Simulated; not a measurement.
# Monolayer of WSe2, 3 atoms, biaxial strain +4.0 %

What do PBEsol, HSE06 and r²SCAN give for the perfect crystal in this cell, and at what cost?

Program: an electronic-structure code, PAW, plane waves. These are calculated values, not measurements.

## Step 1: The system as built

3 atoms (1 W, 2 Se); a = 3.401 Å, b = 3.401 Å, c = 18.000 Å, α = 90.00°, β = 90.00°, γ = 120.00°.

Plan of the steps: (2) PBEsol relaxation at a 9×9×1 mesh, on 7 threads of Arm Neoverse-V2; (3) HSE06 single point at a 6×6×1 mesh, on 7 threads of Arm Neoverse-V2; (4) r²SCAN single point at a 6×6×1 mesh, on 7 threads of Arm Neoverse-V2.

## Step 2: PBEsol relaxation in the fixed cell

in.yaml

```yaml
crystal:
  lattice:
    - [3.401092, 0.000000, 0.000000]
    - [-1.700546, 2.945432, 0.000000]
    - [0.000000, 0.000000, 18.000000]
  atoms:
    - { symbol: W, position: [0.333333, 0.666667, 0.500000] }
    - { symbol: Se, position: [0.666667, 0.333333, 0.592929] }
    - { symbol: Se, position: [0.666667, 0.333333, 0.407071] }
kpoints:
  mp_grid: { grid: [9, 9, 1] }
hamiltonian:
  xc: pbesol
scf:
  occupations: { method: fermi_dirac, width: 0.01 }
relax:
  f_tol: 0.03
  max_steps: 80
  escape_saddle: false
  adjacent_minimum: "off"
output:
  forces: true
  eigenvalues: true
  populations: true
```

Command:

```sh
> dft run in.yaml --threads 7 --pin off --max-ram 26600MiB --runs-dir r --events-out ev --progress --plain
```

The log of this run was not kept. Its report gave:

```
                           item            value
                    plane waves             3517
                       k points               12
                          bands               28
                      electrons               46
SCF iterations of the last step                5
               free energy (eV)      -21106.5949
        E at zero smearing (eV)      -21106.5949
              Fermi energy (eV)            1.315
           largest force (eV/Å)  0.000 on atom 1
```

Run time: 5.3 s. Hardware: 7 threads of Arm Neoverse-V2, shared host; peak memory 0.72 GiB.

Recorded steps of the relaxation:

```
accepted step  energy change (eV)  largest force component (eV/Å)  SCF cycles
            1               0.000                           0.777           6
            2              -0.037                           0.045           8
            3              -0.038                           0.000           5
```

At a 9×9×1 mesh the filled levels end at 0.731 eV and the empty ones begin at 1.905 eV, a spacing of 1.17 eV.

The top filled level lies 5.27 eV and the lowest empty level 4.10 eV below the vacuum level.

## Step 3: HSE06 single point

in.yaml

```yaml
crystal:
  lattice:
    - [3.401092, 0.000000, 0.000000]
    - [-1.700546, 2.945432, 0.000000]
    - [0.000000, 0.000000, 18.000000]
  atoms:
    - { symbol: W, position: [0.333333, 0.666667, 0.500000] }
    - { symbol: Se, position: [0.666667, 0.333333, 0.590297] }
    - { symbol: Se, position: [0.666667, 0.333333, 0.409703] }
kpoints:
  mp_grid: { grid: [6, 6, 1] }
hamiltonian:
  xc: hse06
scf:
  occupations: { method: fermi_dirac, width: 0.01 }
output:
  forces: true
  eigenvalues: true
  populations: true
  eigenstates: { kpoints: [[0, 0, 0]], e_range: [-4.0, 4.0], localisation: true }
```

Command:

```sh
> dft run in.yaml --threads 7 --pin off --max-ram 26600MiB --runs-dir r --events-out ev --progress --plain
```

From the report of the run (the log itself wasn't saved):

```
                   item            value
            plane waves             3517
               k points                7
                  bands               28
              electrons               46
         SCF iterations               19
   outer exchange loops                3
       free energy (eV)      -21328.5123
E at zero smearing (eV)      -21328.5123
      Fermi energy (eV)            1.230
   largest force (eV/Å)  0.059 on atom 2
```

Wall time 33 s (7 threads of Arm Neoverse-V2, shared host); peak memory 2.3 GiB.

Spacing of the frontier levels at a 6×6×1 mesh: 1.63 eV (0.417 to 2.044 eV).

Forces by HSE06 reach 0.06 eV/Å at most on these atoms (on Se2).

Planar mean of the electrostatic potential energy along c, from the vacuum level:

(z (Å), v (eV)): (0.00, 0.00), (0.29, 0.00), (0.58, 0.00), (0.86, 0.00), (1.15, 0.00), (1.58, 0.00), (1.87, 0.00), (2.16, 0.00), (2.45, 0.00), (2.74, 0.00), (3.02, 0.00), (3.31, 0.00), (3.60, 0.00), (3.89, 0.00), (4.18, 0.00), (4.61, -0.01), (4.90, -0.03), (5.18, -0.07), (5.47, -0.16), (5.76, -0.39), (6.05, -0.95), (6.34, -2.32), (6.62, -5.61), (6.91, -8.23), (7.20, -9.21), (7.63, -9.94), (7.92, -10.64), (8.21, -11.83), (8.50, -15.50), (8.78, -19.48), (9.07, -20.43), (9.36, -17.74), (9.65, -13.31), (9.94, -11.07), (10.22, -10.26), (10.66, -9.46), (10.94, -8.83), (11.23, -7.21), (11.52, -3.75), (11.81, -1.48), (12.10, -0.61), (12.38, -0.25), (12.67, -0.11), (12.96, -0.04), (13.25, -0.02), (13.68, 0.00), (13.97, 0.00), (14.26, 0.00), (14.54, 0.00), (14.83, 0.00), (15.12, 0.00), (15.41, 0.00), (15.70, 0.00), (15.98, 0.00), (16.27, 0.00), (16.70, 0.00), (16.99, 0.00), (17.28, 0.00), (17.57, 0.00), (17.86, 0.00)

The top filled level lies 5.63 eV and the lowest empty level 4.00 eV below the vacuum level.

## Step 4: r²SCAN single point

Edit in.yaml of step 3 so:

```diff
@@ -12,3 +12,3 @@
 hamiltonian:
-  xc: hse06
+  xc: r2scan
 scf:
```

Command:

```sh
> dft run in.yaml --threads 7 --pin off --max-ram 26600MiB --runs-dir r --events-out ev --progress --plain
```

From the report of the run (the log itself wasn't saved):

```
                   item            value
            plane waves             4625
               k points                7
                  bands               28
              electrons               46
         SCF iterations                7
       free energy (eV)      -21355.2798
E at zero smearing (eV)      -21355.2798
      Fermi energy (eV)            1.259
   largest force (eV/Å)  0.117 on atom 2
```

Wall time 2.3 s (7 threads of Arm Neoverse-V2, shared host); peak memory 0.94 GiB.

At a 6×6×1 mesh the filled levels end at 0.628 eV and the empty ones begin at 1.897 eV, a spacing of 1.27 eV.

On these atoms r²SCAN leaves forces up to 0.12 eV/Å (on Se2), as they were relaxed at another level of theory (and may have been on other k points).

The top filled level lies 5.41 eV and the lowest empty level 4.14 eV below the vacuum level.

## Step 5: Summary of results

```
             level                   time  k points  top filled to lowest empty (eV)  top filled below vacuum (eV)  energy (eV/atom)
PBEsol, relaxation  5.3 s (7 CPU threads)     9×9×1                             1.17                          5.27        -7035.5316
             HSE06   33 s (7 CPU threads)     6×6×1                             1.63                          5.63        -7109.5041
            r²SCAN  2.3 s (7 CPU threads)     6×6×1                             1.27                          5.41        -7118.4266
```

```
     quantity                             value
   relaxation  3 recorded steps, 0.04 eV gained
largest shift     0.05 Å (Se2 and others alike)
```

Relaxation gains 0.04 eV, with shifts up to 0.05 Å (Se2 and others alike). At the same k points, r²SCAN gives a spacing 0.36 eV smaller than the 1.63 eV of HSE06. Rows on different k points differ by sampling as well as by level. Exact exchange costs time: HSE06 ran about 14 times as long as r²SCAN on the same kind of device. No spin–orbit coupling is included; with elements this heavy it would shift the edges.
